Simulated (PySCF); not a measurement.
# C₃H₈BP: NMR shifts at several levels of theory

Aim: compute the NMR shifts of C₃H₈BP (`C#CC[BH2-][PH3+]`) at several levels, and see how far they spread and what each costs.

The runs use PySCF 2.14.0, with density-fitted response routines of our own; the level of theory stands in each step. All values are computed, except where a source is named. Atoms are numbered from 0 throughout.

### Step 1. Starting geometry

13 atoms, charge 0, multiplicity 1; geometry from: GFN2-xTB. The atoms were then displaced at random by about 0.01 Å, so the start is not that level's minimum.

Bonds of the start (Å): C0–C1 1.20, C1–C2 1.45, C2–B3 1.60, B3–P4 1.92, C0–H5 1.05, C2–H6 1.10, C2–H7 1.10, B3–H8 1.17, B3–H9 1.23, P4–H10 1.39, P4–H11 1.39, P4–H12 1.39.

### Step 2. Relaxing the molecule at PBE0-D3(BJ)/def2-SVP

Job settings and geometry (Å):

```
{"job": {"xc": "PBE0", "basis": "def2-SVP", "d3": "d3bj", "grid": 1, "shake": 0.01, "kind": "geom"}, "charge": 0, "multiplicity": 1}
C      2.382270     0.475470     0.309490
C      1.494390    -0.336190     0.249130
C      0.395860    -1.284080     0.164950
B     -0.829750    -0.687710    -0.682120
P     -1.168570     1.060120     0.040810
H      3.145410     1.197740     0.351470
H      0.133180    -1.549200     1.195410
H      0.803770    -2.188400    -0.303450
H     -0.637610    -0.493030    -1.815090
H     -1.879370    -1.295490    -0.486530
H     -2.241540     1.834670    -0.371210
H     -0.177850     2.028620    -0.064150
H     -1.414370     1.220600     1.400960
```

Command:

```
$ OMP_NUM_THREADS=1 python probes_run.py task.json out
```

One launch serves the whole session: the jobs run in the order shown.

The log of the run:

```text
step   0  E = -484.72442369  max force = 0.025499
step   1  E = -484.73083766  max force = 0.005801
step   2  E = -484.73106986  max force = 0.001820
step   3  E = -484.73110589  max force = 0.000478
step   4  E = -484.73111437  max force = 0.000695
step   5  E = -484.73112093  max force = 0.000427
optimisation converged
```

Run time: 24 s. Hardware: 1 thread of Arm Neoverse V2, shared host; peak memory 0.47 GiB.

Along the way:

```tsv
step	energy from step 0 (eV)	largest force component (eV/Å)
0	0.0000	1.3112
1	-0.1745	0.2983
2	-0.1809	0.0936
3	-0.1818	0.0246
4	-0.1821	0.0357
5	-0.1822	0.0220
```

Close pairs (by a distance rule), those that changed most:

```tsv
bond	before (Å)	after (Å)	change (Å)
B3–H8	1.166	1.224	+0.058
P4–H10	1.386	1.414	+0.028
B3–P4	1.922	1.948	+0.027
P4–H12	1.391	1.418	+0.027
C2–B3	1.605	1.631	+0.026
P4–H11	1.389	1.414	+0.025
C0–H5	1.052	1.074	+0.022
C0–C1	1.204	1.215	+0.010
```

The end geometry stands in the next job.

```tsv
at the end point	value
point group (found at 0.08 Å tolerance)	C1
rotational constants (GHz, main isotopes)	6.007, 2.458, 1.872
dipole moment (D)	3.85
```

### Step 3. Shielding tensors: PBE0/pcSseg-2

Job settings and geometry (Å):

```
{"job": {"kind": "nmr", "xc": "PBE0", "basis": "pcSseg-2", "pop": false}, "charge": 0, "multiplicity": 1}
C      2.362775     0.434757     0.333940
C      1.476116    -0.392117     0.258875
C      0.350477    -1.304979     0.164410
B     -0.940365    -0.666466    -0.600180
P     -1.294267     1.117107     0.099546
H      3.177224     1.130862     0.403431
H      0.081747    -1.651395     1.177574
H      0.651163    -2.207919    -0.393928
H     -0.765783    -0.404960    -1.783098
H     -1.995967    -1.252458    -0.402928
H     -2.429744     1.750824    -0.456882
H     -0.305070     2.109520    -0.091728
H     -1.560215     1.286387     1.482085
```

Method: GIAO PBE0/pcSseg-2 NMR shielding, non-relativistic, gas phase.

The log of the run:

```text
coarse grid: 10928 points
cycle   1  E = -484.9231111033  dE =  3.414e-01  |g| = 4.774e-01  |ddm| = 2.502e+00
cycle   2  E = -484.9147778806  dE =  8.333e-03  |g| = 4.919e-01  |ddm| = 1.535e+00
cycle   3  E = -484.9885289588  dE = -7.375e-02  |g| = 1.143e-01  |ddm| = 9.555e-01
cycle   4  E = -484.9909955041  dE = -2.467e-03  |g| = 5.801e-02  |ddm| = 1.332e-01
cycle   5  E = -484.9918048453  dE = -8.093e-04  |g| = 1.078e-02  |ddm| = 5.937e-02
cycle   6  E = -484.9918313682  dE = -2.652e-05  |g| = 2.831e-03  |ddm| = 1.211e-02
cycle   7  E = -484.9918333176  dE = -1.949e-06  |g| = 4.602e-04  |ddm| = 4.113e-03
final grid: 99736 points
cycle   8  E = -485.0014710257  dE = -7.387e-05  |g| = 5.651e-03  |ddm| = 7.097e-02
cycle   9  E = -485.0014683272  dE =  2.699e-06  |g| = 6.474e-03  |ddm| = 1.642e-02
cycle  10  E = -485.0014791725  dE = -1.085e-05  |g| = 1.696e-03  |ddm| = 8.298e-03
cycle  11  E = -485.0014798673  dE = -6.948e-07  |g| = 3.987e-04  |ddm| = 1.837e-03
cycle  12  E = -485.0014799030  dE = -3.578e-08  |g| = 1.170e-04  |ddm| = 4.267e-04
cycle  13  E = -485.0014799063  dE = -3.301e-09  |g| = 1.843e-05  |ddm| = 1.402e-04
cycle  14  E = -485.0014799064  dE = -8.674e-11  |g| = 4.159e-06  |ddm| = 3.331e-05
converged SCF energy = -485.0014799064

GIAO shielding tensors (ppm)
atom      isotropic    diamagn.    paramagn.     s11        s22        s33       span
  0 C      111.866     266.833    -154.967     39.764     48.563    247.271    207.508
  1 C       87.703     257.923    -170.221    -19.586     -8.474    291.168    310.754
  2 C      180.710     244.550     -63.840    171.555    173.219    197.356     25.800
  3 B      136.836     186.317     -49.481    125.156    134.041    151.310     26.154
  4 P      440.561     967.190    -526.629    408.114    413.998    499.570     91.456
  5 H       29.636      33.317      -3.681     24.302     24.985     39.622     15.320
  6 H       29.837      29.260       0.578     24.934     28.219     36.358     11.423
  7 H       29.452      27.512       1.940     24.301     27.636     36.420     12.119
  8 H       29.437      28.908       0.529     25.798     28.882     33.631      7.832
  9 H       29.460      28.872       0.588     25.842     28.792     33.744      7.902
 10 H       27.205      28.392      -1.187     23.672     24.009     33.933     10.261
 11 H       26.453      30.314      -3.861     22.294     25.259     31.805      9.511
 12 H       27.240      29.293      -2.053     23.463     24.341     33.916     10.453
```

Run time: 36 s. Hardware: 1 thread of Arm Neoverse V2, shared host; peak memory 1.1 GiB.

Shifts follow as δ = σ(reference) − σ, with reference shieldings (ppm) from runs at the same level and on the same kind of geometry: ¹H TMS 31.25, ¹³C TMS 184.1, ³¹P H3PO4 296.6, ¹¹B BF3·OEt2 99.1. The references are single molecules in the gas phase, so shifts against H2O, NH3, PH3, H3PO4 or CFCl3 are not on the usual liquid scales and can be off by tens of ppm. Atoms listed in one row are averaged.

```tsv
atoms	environment	σ (ppm)	δ (ppm)
C1	alkyne carbon	87.7	96.4
C0	terminal alkyne carbon	111.9	72.3
C2	propargylic sp3 CH2 bonded to B	180.7	3.4
H10, H11, H12	hydrogen on a phosphorus bonded to B	26.97	4.28
H8, H9	hydrogen on a boron bonded to C, P	29.45	1.80
H5	hydrogen on a terminal alkyne carbon	29.64	1.61
H6, H7	hydrogen on a propargylic sp3 CH2 bonded to B	29.64	1.60
B3	boron bonded to C, P, 2 H	136.8	-37.8
P4	phosphorus bonded to B, 3 H	440.6	-144.0
```

### Step 4. Nuclear shieldings: mPW1PW91/pcSseg-2

Same as in step 3 but for these lines:

```diff
@@ -1,2 +1,2 @@
-{"job": {"kind": "nmr", "xc": "PBE0", "basis": "pcSseg-2", "pop": false}, "charge": 0, "multiplicity": 1}
+{"job": {"kind": "nmr", "xc": "mPW1PW91", "basis": "pcSseg-2", "pop": false}, "charge": 0, "multiplicity": 1}
 C      2.362775     0.434757     0.333940
```

Level: GIAO mPW1PW91/pcSseg-2 NMR shielding, non-relativistic, gas phase.

The log of the run:

```text
coarse grid: 10928 points
cycle   1  E = -485.2231487466  dE =  3.397e-01  |g| = 4.758e-01  |ddm| = 2.482e+00
cycle   2  E = -485.2164262843  dE =  6.722e-03  |g| = 4.868e-01  |ddm| = 1.513e+00
cycle   3  E = -485.2885332544  dE = -7.211e-02  |g| = 1.132e-01  |ddm| = 9.277e-01
cycle   4  E = -485.2909512737  dE = -2.418e-03  |g| = 5.778e-02  |ddm| = 1.310e-01
cycle   5  E = -485.2917550594  dE = -8.038e-04  |g| = 1.084e-02  |ddm| = 6.293e-02
cycle   6  E = -485.2917821087  dE = -2.705e-05  |g| = 2.779e-03  |ddm| = 1.216e-02
cycle   7  E = -485.2917839892  dE = -1.881e-06  |g| = 4.637e-04  |ddm| = 3.919e-03
final grid: 99736 points
cycle   8  E = -485.3008527210  dE = -6.715e-05  |g| = 4.497e-03  |ddm| = 7.805e-02
cycle   9  E = -485.3008513846  dE =  1.336e-06  |g| = 4.961e-03  |ddm| = 1.181e-02
cycle  10  E = -485.3008576215  dE = -6.237e-06  |g| = 1.271e-03  |ddm| = 6.001e-03
cycle  11  E = -485.3008579901  dE = -3.686e-07  |g| = 4.248e-04  |ddm| = 1.464e-03
cycle  12  E = -485.3008580322  dE = -4.211e-08  |g| = 1.051e-04  |ddm| = 4.262e-04
cycle  13  E = -485.3008580347  dE = -2.579e-09  |g| = 1.677e-05  |ddm| = 1.199e-04
cycle  14  E = -485.3008580348  dE = -7.321e-11  |g| = 3.158e-06  |ddm| = 3.129e-05
converged SCF energy = -485.3008580348

GIAO shielding tensors (ppm)
atom      isotropic    diamagn.    paramagn.     s11        s22        s33       span
  0 C      111.421     266.898    -155.476     39.057     47.868    247.339    208.282
  1 C       87.400     257.631    -170.231    -20.165     -8.984    291.349    311.514
  2 C      179.966     244.313     -64.347    170.822    172.483    196.593     25.771
  3 B      136.294     186.786     -50.493    124.620    133.602    150.659     26.038
  4 P      436.026     967.312    -531.285    403.323    409.142    495.615     92.292
  5 H       29.686      33.483      -3.797     24.370     25.046     39.643     15.273
  6 H       29.892      29.270       0.622     25.025     28.278     36.373     11.348
  7 H       29.515      27.526       1.989     24.397     27.703     36.445     12.048
  8 H       29.495      28.997       0.497     25.885     28.951     33.648      7.763
  9 H       29.524      28.944       0.580     25.928     28.866     33.778      7.850
 10 H       27.268      28.426      -1.158     23.754     24.087     33.963     10.209
 11 H       26.516      30.316      -3.800     22.375     25.339     31.835      9.460
 12 H       27.295      29.324      -2.029     23.538     24.422     33.924     10.385
```

Wall time 35 s (1 thread of Arm Neoverse V2, shared host); peak memory 1.1 GiB.

In short: δ C1 96.1, C0 72.1, C2 3.6, B3 -37.2, H10 4.27, H8 1.78 ppm (means over like atoms).

### Step 5. NMR shieldings: WP04/pcSseg-2

Same as in step 4 but for these lines:

```diff
@@ -1,2 +1,2 @@
-{"job": {"kind": "nmr", "xc": "mPW1PW91", "basis": "pcSseg-2", "pop": false}, "charge": 0, "multiplicity": 1}
+{"job": {"kind": "nmr", "xc": "WP04", "basis": "pcSseg-2", "pop": false}, "charge": 0, "multiplicity": 1}
 C      2.362775     0.434757     0.333940
```

Method: GIAO WP04/pcSseg-2 NMR shielding, non-relativistic, gas phase.

The log of the run:

```text
coarse grid: 10928 points
cycle   1  E = -492.6683520231  dE =  2.586e-01  |g| = 6.307e-01  |ddm| = 2.616e+00
cycle   2  E = -492.6059277176  dE =  6.242e-02  |g| = 7.579e-01  |ddm| = 1.885e+00
cycle   3  E = -492.7749297066  dE = -1.690e-01  |g| = 2.238e-01  |ddm| = 1.275e+00
cycle   4  E = -492.7857520531  dE = -1.082e-02  |g| = 8.728e-02  |ddm| = 2.237e-01
cycle   5  E = -492.7875519871  dE = -1.800e-03  |g| = 1.813e-02  |ddm| = 8.639e-02
cycle   6  E = -492.7876236264  dE = -7.164e-05  |g| = 5.307e-03  |ddm| = 1.984e-02
cycle   7  E = -492.7876305048  dE = -6.878e-06  |g| = 8.518e-04  |ddm| = 6.040e-03
final grid: 99736 points
cycle   8  E = -492.8047554043  dE = -1.182e-04  |g| = 5.391e-03  |ddm| = 8.514e-02
cycle   9  E = -492.8047527120  dE =  2.692e-06  |g| = 6.147e-03  |ddm| = 1.320e-02
cycle  10  E = -492.8047625590  dE = -9.847e-06  |g| = 9.531e-04  |ddm| = 6.909e-03
cycle  11  E = -492.8047624718  dE =  8.717e-08  |g| = 1.134e-03  |ddm| = 1.567e-03
cycle  12  E = -492.8047627909  dE = -3.190e-07  |g| = 1.825e-04  |ddm| = 9.444e-04
cycle  13  E = -492.8047627991  dE = -8.282e-09  |g| = 2.934e-05  |ddm| = 2.133e-04
cycle  14  E = -492.8047627994  dE = -2.250e-10  |g| = 5.589e-06  |ddm| = 3.914e-05
converged SCF energy = -492.8047627994

GIAO shielding tensors (ppm)
atom      isotropic    diamagn.    paramagn.     s11        s22        s33       span
  0 C      106.514     270.279    -163.765     31.462     39.739    248.342    216.880
  1 C       83.639     263.067    -179.428    -25.982    -14.594    291.493    317.475
  2 C      165.879     240.488     -74.609    156.994    157.962    182.679     25.685
  3 B      125.410     185.542     -60.132    113.778    123.924    138.526     24.748
  4 P      390.594     970.310    -579.716    355.472    359.295    457.014    101.542
  5 H       30.154      33.055      -2.901     25.052     25.661     39.749     14.697
  6 H       30.246      29.188       1.058     25.814     28.768     36.155     10.341
  7 H       29.918      27.150       2.768     25.224     28.275     36.256     11.031
  8 H       30.085      29.945       0.141     26.826     29.691     33.740      6.915
  9 H       30.140      29.190       0.950     26.892     29.633     33.895      7.004
 10 H       27.840      28.911      -1.070     24.558     24.913     34.049      9.491
 11 H       27.120      31.726      -4.607     23.267     26.122     31.971      8.705
 12 H       27.801      30.253      -2.452     24.307     25.252     33.846      9.539
```

It took 34 s on 1 thread of Arm Neoverse V2, shared host; peak memory 1.1 GiB.

This run: δ C1 88.5, C0 65.6, C2 6.2, B3 -31.2, H10 4.02, H6 1.53 ppm (means over like atoms).

### Step 6. NMR shieldings: B97-2/pcSseg-2

Same as in step 5 but for these lines:

```diff
@@ -1,2 +1,2 @@
-{"job": {"kind": "nmr", "xc": "WP04", "basis": "pcSseg-2", "pop": false}, "charge": 0, "multiplicity": 1}
+{"job": {"kind": "nmr", "xc": "B97-2", "basis": "pcSseg-2", "pop": false}, "charge": 0, "multiplicity": 1}
 C      2.362775     0.434757     0.333940
```

With the program's defaults for keys left out, this is: GIAO B97-2/pcSseg-2 NMR shielding, non-relativistic, gas phase.

The log of the run:

```text
coarse grid: 10928 points
cycle   1  E = -485.2111735159  dE =  3.201e-01  |g| = 4.758e-01  |ddm| = 2.512e+00
cycle   2  E = -485.1968106105  dE =  1.436e-02  |g| = 5.116e-01  |ddm| = 1.583e+00
cycle   3  E = -485.2772924461  dE = -8.048e-02  |g| = 1.238e-01  |ddm| = 1.005e+00
cycle   4  E = -485.2803391008  dE = -3.047e-03  |g| = 5.864e-02  |ddm| = 1.399e-01
cycle   5  E = -485.2811728294  dE = -8.337e-04  |g| = 1.133e-02  |ddm| = 6.115e-02
cycle   6  E = -485.2812026250  dE = -2.980e-05  |g| = 2.933e-03  |ddm| = 1.284e-02
cycle   7  E = -485.2812047496  dE = -2.125e-06  |g| = 5.028e-04  |ddm| = 4.179e-03
final grid: 99736 points
cycle   8  E = -485.2882866059  dE = -8.815e-05  |g| = 3.554e-03  |ddm| = 1.356e-01
cycle   9  E = -485.2882862289  dE =  3.770e-07  |g| = 3.366e-03  |ddm| = 7.001e-03
cycle  10  E = -485.2882894361  dE = -3.207e-06  |g| = 9.227e-04  |ddm| = 4.081e-03
cycle  11  E = -485.2882895393  dE = -1.032e-07  |g| = 7.095e-04  |ddm| = 1.264e-03
cycle  12  E = -485.2882896644  dE = -1.251e-07  |g| = 8.298e-05  |ddm| = 6.094e-04
cycle  13  E = -485.2882896660  dE = -1.600e-09  |g| = 2.844e-05  |ddm| = 1.069e-04
cycle  14  E = -485.2882896662  dE = -1.725e-10  |g| = 3.286e-06  |ddm| = 3.626e-05
converged SCF energy = -485.2882896662

GIAO shielding tensors (ppm)
atom      isotropic    diamagn.    paramagn.     s11        s22        s33       span
  0 C      114.046     267.110    -153.064     42.872     51.520    247.746    204.874
  1 C       90.022     258.193    -168.171    -15.797     -4.779    290.642    306.439
  2 C      179.296     244.960     -65.664    170.461    171.773    195.653     25.192
  3 B      136.245     186.798     -50.553    124.792    133.409    150.536     25.744
  4 P      439.078     967.704    -528.626    406.661    412.182    498.392     91.731
  5 H       29.748      33.583      -3.835     24.431     25.105     39.709     15.277
  6 H       29.940      29.338       0.602     25.118     28.362     36.341     11.223
  7 H       29.563      27.433       2.130     24.496     27.795     36.399     11.903
  8 H       29.577      29.207       0.370     26.007     29.053     33.671      7.664
  9 H       29.601      29.023       0.578     26.057     28.962     33.783      7.726
 10 H       27.335      28.505      -1.169     23.853     24.206     33.948     10.095
 11 H       26.576      30.589      -4.013     22.482     25.433     31.813      9.332
 12 H       27.355      29.505      -2.150     23.627     24.532     33.907     10.280
```

Wall time 34 s (1 thread of Arm Neoverse V2, shared host); peak memory 1.1 GiB.

Key values: δ C1 93.4, C0 69.4, C2 4.2, B3 -36.1, H10 4.27, H8 1.77 ppm (means over like atoms).

### Step 7. NMR shieldings: BHandHLYP/pcSseg-2

Same as in step 6 but for these lines:

```diff
@@ -1,2 +1,2 @@
-{"job": {"kind": "nmr", "xc": "B97-2", "basis": "pcSseg-2", "pop": false}, "charge": 0, "multiplicity": 1}
+{"job": {"kind": "nmr", "xc": "BHandHLYP", "basis": "pcSseg-2", "pop": false}, "charge": 0, "multiplicity": 1}
 C      2.362775     0.434757     0.333940
```

Level: GIAO BHandHLYP/pcSseg-2 NMR shielding, non-relativistic, gas phase.

The log of the run:

```text
coarse grid: 10928 points
cycle   1  E = -485.1599997820  dE =  4.370e-01  |g| = 3.988e-01  |ddm| = 2.506e+00
cycle   2  E = -485.1927260814  dE = -3.273e-02  |g| = 2.542e-01  |ddm| = 1.050e+00
cycle   3  E = -485.2116824192  dE = -1.896e-02  |g| = 5.414e-02  |ddm| = 5.234e-01
cycle   4  E = -485.2120632441  dE = -3.808e-04  |g| = 4.254e-02  |ddm| = 8.105e-02
cycle   5  E = -485.2125001070  dE = -4.369e-04  |g| = 6.955e-03  |ddm| = 4.872e-02
cycle   6  E = -485.2125122087  dE = -1.210e-05  |g| = 1.670e-03  |ddm| = 8.280e-03
cycle   7  E = -485.2125129184  dE = -7.097e-07  |g| = 2.876e-04  |ddm| = 2.170e-03
final grid: 99736 points
cycle   8  E = -485.2218122827  dE = -2.679e-05  |g| = 1.974e-03  |ddm| = 3.580e-02
cycle   9  E = -485.2218127045  dE = -4.217e-07  |g| = 1.378e-03  |ddm| = 5.585e-03
cycle  10  E = -485.2218131497  dE = -4.452e-07  |g| = 3.438e-04  |ddm| = 2.069e-03
cycle  11  E = -485.2218131663  dE = -1.661e-08  |g| = 2.432e-04  |ddm| = 5.546e-04
cycle  12  E = -485.2218131810  dE = -1.477e-08  |g| = 1.950e-05  |ddm| = 2.758e-04
cycle  13  E = -485.2218131812  dE = -1.544e-10  |g| = 7.391e-06  |ddm| = 3.501e-05
converged SCF energy = -485.2218131812

GIAO shielding tensors (ppm)
atom      isotropic    diamagn.    paramagn.     s11        s22        s33       span
  0 C      111.825     264.642    -152.818     39.922     48.373    247.179    207.257
  1 C       88.278     255.279    -167.001    -20.920     -8.781    294.536    315.456
  2 C      181.969     242.056     -60.087    173.634    175.574    196.700     23.066
  3 B      136.608     182.892     -46.284    125.894    133.651    150.281     24.387
  4 P      431.483     965.528    -534.045    397.951    402.837    493.661     95.710
  5 H       29.691      34.075      -4.384     24.364     25.011     39.698     15.334
  6 H       30.162      29.459       0.703     25.305     28.484     36.696     11.391
  7 H       29.762      27.926       1.836     24.636     27.894     36.755     12.120
  8 H       29.773      28.751       1.022     26.266     29.215     33.838      7.573
  9 H       29.805      28.895       0.910     26.274     29.092     34.049      7.775
 10 H       27.503      28.406      -0.903     24.009     24.282     34.218     10.208
 11 H       26.791      30.155      -3.364     22.580     25.732     32.061      9.482
 12 H       27.531      29.223      -1.693     23.830     24.710     34.052     10.223
```

Run time: 34 s. Hardware: 1 thread of Arm Neoverse V2, shared host; peak memory 1.1 GiB.

This run: δ C1 96.0, C0 72.4, C2 2.3, B3 -33.0, H10 4.17, H5 1.76 ppm (means over like atoms).

### Step 8. NMR shieldings: CAM-B3LYP/pcSseg-2

Same as in step 7 but for these lines:

```diff
@@ -1,2 +1,2 @@
-{"job": {"kind": "nmr", "xc": "BHandHLYP", "basis": "pcSseg-2", "pop": false}, "charge": 0, "multiplicity": 1}
+{"job": {"kind": "nmr", "xc": "CAM-B3LYP", "basis": "pcSseg-2", "pop": false}, "charge": 0, "multiplicity": 1}
 C      2.362775     0.434757     0.333940
```

Level: GIAO CAM-B3LYP/pcSseg-2 NMR shielding, non-relativistic, gas phase.

The log of the run:

```text
coarse grid: 10928 points
cycle   1  E = -485.1716181610  dE =  4.152e-01  |g| = 4.125e-01  |ddm| = 2.461e+00
cycle   2  E = -485.2012731352  dE = -2.965e-02  |g| = 2.875e-01  |ddm| = 1.010e+00
cycle   3  E = -485.2242776991  dE = -2.300e-02  |g| = 4.539e-02  |ddm| = 5.395e-01
cycle   4  E = -485.2244927504  dE = -2.151e-04  |g| = 3.847e-02  |ddm| = 6.944e-02
cycle   5  E = -485.2248369219  dE = -3.442e-04  |g| = 7.724e-03  |ddm| = 4.166e-02
cycle   6  E = -485.2248514240  dE = -1.450e-05  |g| = 1.840e-03  |ddm| = 9.317e-03
cycle   7  E = -485.2248522681  dE = -8.441e-07  |g| = 3.576e-04  |ddm| = 2.339e-03
final grid: 99736 points
cycle   8  E = -485.2379961516  dE = -4.301e-05  |g| = 2.587e-03  |ddm| = 3.614e-02
cycle   9  E = -485.2379966968  dE = -5.452e-07  |g| = 1.966e-03  |ddm| = 6.535e-03
cycle  10  E = -485.2379975851  dE = -8.883e-07  |g| = 4.672e-04  |ddm| = 2.551e-03
cycle  11  E = -485.2379976133  dE = -2.823e-08  |g| = 3.327e-04  |ddm| = 7.441e-04
cycle  12  E = -485.2379976397  dE = -2.642e-08  |g| = 2.970e-05  |ddm| = 3.638e-04
cycle  13  E = -485.2379976400  dE = -2.428e-10  |g| = 9.535e-06  |ddm| = 5.612e-05
converged SCF energy = -485.2379976400

GIAO shielding tensors (ppm)
atom      isotropic    diamagn.    paramagn.     s11        s22        s33       span
  0 C      109.745     264.299    -154.554     36.575     45.049    247.609    211.034
  1 C       84.342     256.241    -171.898    -25.952    -14.095    293.074    319.026
  2 C      180.328     240.139     -59.811    171.483    173.546    195.956     24.472
  3 B      134.715     182.250     -47.535    123.258    132.168    148.719     25.461
  4 P      424.537     966.193    -541.656    390.907    396.251    486.452     95.545
  5 H       29.682      33.627      -3.944     24.386     25.033     39.628     15.242
  6 H       30.050      29.324       0.726     25.226     28.471     36.455     11.230
  7 H       29.653      28.055       1.598     24.587     27.867     36.505     11.918
  8 H       29.598      28.393       1.205     26.054     29.103     33.637      7.583
  9 H       29.625      28.643       0.982     26.092     28.992     33.789      7.697
 10 H       27.346      28.281      -0.936     23.879     24.165     33.994     10.115
 11 H       26.640      29.857      -3.217     22.492     25.545     31.881      9.389
 12 H       27.391      28.977      -1.586     23.712     24.564     33.898     10.186
```

Run time: 47 s. Hardware: 1 thread of Arm Neoverse V2, shared host; peak memory 1.4 GiB.

Key values: δ C1 98.2, C0 72.8, C2 2.2, B3 -36.8, H10 4.21, H8 1.73 ppm (means over like atoms).

(Continued in part 2 of 2.)
